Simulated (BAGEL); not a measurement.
**C2H5ClSi (SMILES ClC1C[SiH2]1): B3LYP/6-31G(d) (density fitting with qzvpp-jkfit, spherical functions)**

What is the energy change on altering one bond length of C2H5ClSi at B3LYP/6-31G* (density fitting with qzvpp-jkfit, spherical functions)? 

The calculation is run with BAGEL 1.2.2.

## Step 1: Starting point

The species is C2H5ClSi (9 atoms), meant as a singlet with charge 0. As SMILES, `ClC1C[SiH2]1`. The shape is that of a PBE0-D4/def2-TZVP optimisation.

Bond lengths: Cl1–C2 1.761 Å, C2–C3 1.532 Å, C2–Si4 1.855 Å, C3–Si4 1.853 Å, C2–H5 1.084 Å, C3–H6 1.086 Å, C3–H7 1.085 Å, Si4–H8 1.475 Å, Si4–H9 1.478 Å. Some angles: Cl1–C2–C3 117.2°, Cl1–C2–Si4 122.4°, C3–C2–Si4 65.5°, C2–C3–Si4 65.7°, C2–Si4–C3 48.8°, Cl1–C2–H5 110.3°, C3–C2–H5 115.4°, Si4–C2–H5 119.3°, C2–C3–H6 115.0°, C2–C3–H7 116.2°.

## Step 2: The energy at B3LYP/6-31G(d) (density fitting with qzvpp-jkfit, spherical functions)

input.json reads:

```json
{ "bagel": [

{
  "title": "molecule",
  "basis": "6-31gs.json",
  "df_basis": "qzvpp-jkfit",
  "angstrom": "true",
  "geometry": [
    { "atom": "Cl", "xyz": [   -0.610200,   -0.416600,   -2.254300 ] },
    { "atom": "C", "xyz": [   -0.442600,    0.373500,   -0.689900 ] },
    { "atom": "C", "xyz": [    0.930400,    0.305100,   -0.014300 ] },
    { "atom": "Si", "xyz": [   -0.417500,   -0.575100,    0.903900 ] },
    { "atom": "H", "xyz": [   -0.899600,    1.356600,   -0.714500 ] },
    { "atom": "H", "xyz": [    1.659300,   -0.322300,   -0.518200 ] },
    { "atom": "H", "xyz": [    1.345700,    1.248900,    0.324100 ] },
    { "atom": "H", "xyz": [   -0.452800,   -2.048100,    0.838700 ] },
    { "atom": "H", "xyz": [   -1.023900,    0.031800,    2.107300 ] }
  ]
},
{ "title": "ks", "xc_func": "b3lyp" },
{ "title": "print", "file": "orbitals.molden", "orbitals": "true" }

]}
```

The basis set 6-31G* is read from a file made from the Basis Set Exchange's data (not shown).

On the command line:

```console
$ BAGEL_NUM_THREADS=1 BAGEL input.json > input.out
```

What it wrote:

```text
* using 1 threads per process

  ===============================================================
  ===============================================================

  *** Geometry ***

  { "atom" : "Cl", "xyz" : [     -1.153111,     -0.787260,     -4.260010 ] },
  { "atom" : "C", "xyz" : [     -0.836393,      0.705813,     -1.303722 ] },
  { "atom" : "C", "xyz" : [      1.758201,      0.576555,     -0.027023 ] },
  { "atom" : "Si", "xyz" : [     -0.788961,     -1.086781,      1.708123 ] },
  { "atom" : "H", "xyz" : [     -1.699998,      2.563602,     -1.350209 ] },
  { "atom" : "H", "xyz" : [      3.135623,     -0.609059,     -0.979256 ] },
  { "atom" : "H", "xyz" : [      2.543004,      2.360079,      0.612460 ] },
  { "atom" : "H", "xyz" : [     -0.855668,     -3.870348,      1.584913 ] },
  { "atom" : "H", "xyz" : [     -1.934891,      0.060093,      3.982220 ] },

  Number of auxiliary basis functions:      496

  Since a DF basis is specified, we compute 2- and 3-index integrals:
    o Being stored without compression. Storage requirement is 0.022 GB

  Number of basis functions:       74
  Number of electrons      :       48

    * METHOD: MOLECULE                             0.22

  *** Kohn-Sham DFT ***

    * Removing 17564 points whose weight is below 1.00e-10
    * Grid points: 116590

  === Nuclear Repulsion ===
   202.0129070206

       - DIIS with orbital gradients will be used.

  === KS iteration (b3lyp / 6-31gs.json) ===
      0       -792.26624864          0.14066202           0.27
      1       -790.50306723          0.14119105           0.27
      2       -750.65474827          0.16646216           0.27
      3       -816.78808803          0.13154927           0.27
      4       -825.33950873          0.07270190           0.27
      5       -828.47463726          0.02201020           0.27
      6       -828.69739100          0.01790029           0.27
      7       -828.83513171          0.00639707           0.27
      8       -828.85233641          0.00181236           0.27
      9       -828.85395880          0.00054666           0.27
     10       -828.85408941          0.00012028           0.27
     11       -828.85409670          0.00002795           0.27
     12       -828.85409719          0.00000883           0.27
     13       -828.85409723          0.00000269           0.27
     14       -828.85409724          0.00000089           0.27
     15       -828.85409724          0.00000037           0.28
     16       -828.85409724          0.00000008           0.27
     17       -828.85409724          0.00000006           0.27
     18       -828.85409724          0.00000001           0.27
    * SCF iteration converged.

    * Permanent dipole moment:
           (   -0.175386,    -0.264994,    -0.722052) a.u.

    * METHOD: KS                                   5.57

    * METHOD: PRINT                                0.01

  ===============================================================
```

It took 6 s on 1 thread of Arm Neoverse V2, shared host; peak memory 0.43 GiB.

## Step 3: The distorted shape

input.json reads:

```json
{ "bagel" : [

{
  "title" : "molecule",
  "basis" : "6-31gs.json",
  "df_basis" : "qzvpp-jkfit",
  "angstrom" : true,
  "geometry" : [
    { "atom" : "Cl", "xyz" : [   -0.473113,   -0.711503,   -2.246921 ] },
    { "atom" : "C", "xyz" : [   -0.305513,    0.078597,   -0.682521 ] },
    { "atom" : "C", "xyz" : [    1.067487,    0.010197,   -0.006921 ] },
    { "atom" : "Si", "xyz" : [   -0.280413,   -0.870003,    0.911279 ] },
    { "atom" : "H", "xyz" : [   -0.899600,    1.356600,   -0.714500 ] },
    { "atom" : "H", "xyz" : [    1.796387,   -0.617203,   -0.510821 ] },
    { "atom" : "H", "xyz" : [    1.482787,    0.953997,    0.331479 ] },
    { "atom" : "H", "xyz" : [   -0.315713,   -2.343003,    0.846079 ] },
    { "atom" : "H", "xyz" : [   -0.886813,   -0.263103,    2.114679 ] }
  ]
},
{ "title" : "ks", "xc_func" : "b3lyp" },
{ "title" : "print", "file" : "orbitals.molden", "orbitals" : true }

]}
```

The basis set 6-31G* is read from a file made from the Basis Set Exchange's data (not shown).

On the command line:

```console
$ BAGEL_NUM_THREADS=1 BAGEL input.json > input.out
```

What it wrote:

```text
* using 1 threads per process

  ===============================================================
  ===============================================================

  *** Geometry ***

  { "atom" : "Cl", "xyz" : [     -0.894054,     -1.344546,     -4.246065 ] },
  { "atom" : "C", "xyz" : [     -0.577336,      0.148527,     -1.289778 ] },
  { "atom" : "C", "xyz" : [      2.017258,      0.019270,     -0.013079 ] },
  { "atom" : "Si", "xyz" : [     -0.529904,     -1.644067,      1.722068 ] },
  { "atom" : "H", "xyz" : [     -1.699998,      2.563602,     -1.350209 ] },
  { "atom" : "H", "xyz" : [      3.394679,     -1.166345,     -0.965312 ] },
  { "atom" : "H", "xyz" : [      2.802061,      1.802793,      0.626405 ] },
  { "atom" : "H", "xyz" : [     -0.596611,     -4.427634,      1.598858 ] },
  { "atom" : "H", "xyz" : [     -1.675834,     -0.497193,      3.996164 ] },

  Number of auxiliary basis functions:      496

  Since a DF basis is specified, we compute 2- and 3-index integrals:
    o Being stored without compression. Storage requirement is 0.022 GB

  Number of basis functions:       74
  Number of electrons      :       48

    * METHOD: MOLECULE                             0.22

  *** Kohn-Sham DFT ***

    * Removing 17218 points whose weight is below 1.00e-10
    * Grid points: 116936

  === Nuclear Repulsion ===
   200.5224151374

       - DIIS with orbital gradients will be used.

  === KS iteration (b3lyp / 6-31gs.json) ===
      0       -791.59257271          0.14118664           0.28
      1       -791.04897297          0.14066412           0.27
      2       -750.10826780          0.16563354           0.27
      3       -817.62083286          0.12728582           0.27
      4       -825.45197875          0.07069535           0.27
      5       -828.52259193          0.02019561           0.27
      6       -828.66531202          0.01751464           0.27
      7       -828.80292347          0.00562640           0.28
      8       -828.81576162          0.00173924           0.28
      9       -828.81747682          0.00057893           0.28
     10       -828.81764959          0.00010466           0.27
     11       -828.81765572          0.00001944           0.27
     12       -828.81765589          0.00000808           0.27
     13       -828.81765592          0.00000292           0.27
     14       -828.81765593          0.00000070           0.27
     15       -828.81765593          0.00000023           0.27
     16       -828.81765593          0.00000007           0.27
     17       -828.81765593          0.00000005           0.27
     18       -828.81765593          0.00000001           0.27
     19       -828.81765593          0.00000000           0.27
    * SCF iteration converged.

    * Permanent dipole moment:
           (   -0.228775,    -0.162384,    -0.724005) a.u.

    * METHOD: KS                                   5.87

    * METHOD: PRINT                                0.01

  ===============================================================
```

It took 6.3 s on 1 thread of Arm Neoverse V2, shared host; peak memory 0.43 GiB.

## Step 4: Summary of results

At B3LYP/6-31G* (density fitting with qzvpp-jkfit, spherical functions):

```
                                                         quantity          value
                                        first shape: total energy  -828.85410 Eh
                                       first shape: dipole moment         2.01 D
                                         first shape: HOMO energy       -6.66 eV
                                         first shape: LUMO energy       -0.07 eV
                                       first shape: HOMO–LUMO gap        6.59 eV
                                    distorted shape: total energy  -828.81766 Eh
                                   distorted shape: dipole moment         1.97 D
                                     distorted shape: HOMO energy       -6.65 eV
                                     distorted shape: LUMO energy       -0.23 eV
                                   distorted shape: HOMO–LUMO gap        6.42 eV
energy change with the C2–H5 bond stretched from 1.084 to 1.410 Å       0.992 eV
```

What this shows: With the C2–H5 bond stretched from 1.084 to 1.410 Å the energy rises by 0.99 eV (22.9 kcal/mol). The first shape isn't relaxed at this level, so the change isn't measured from a minimum.
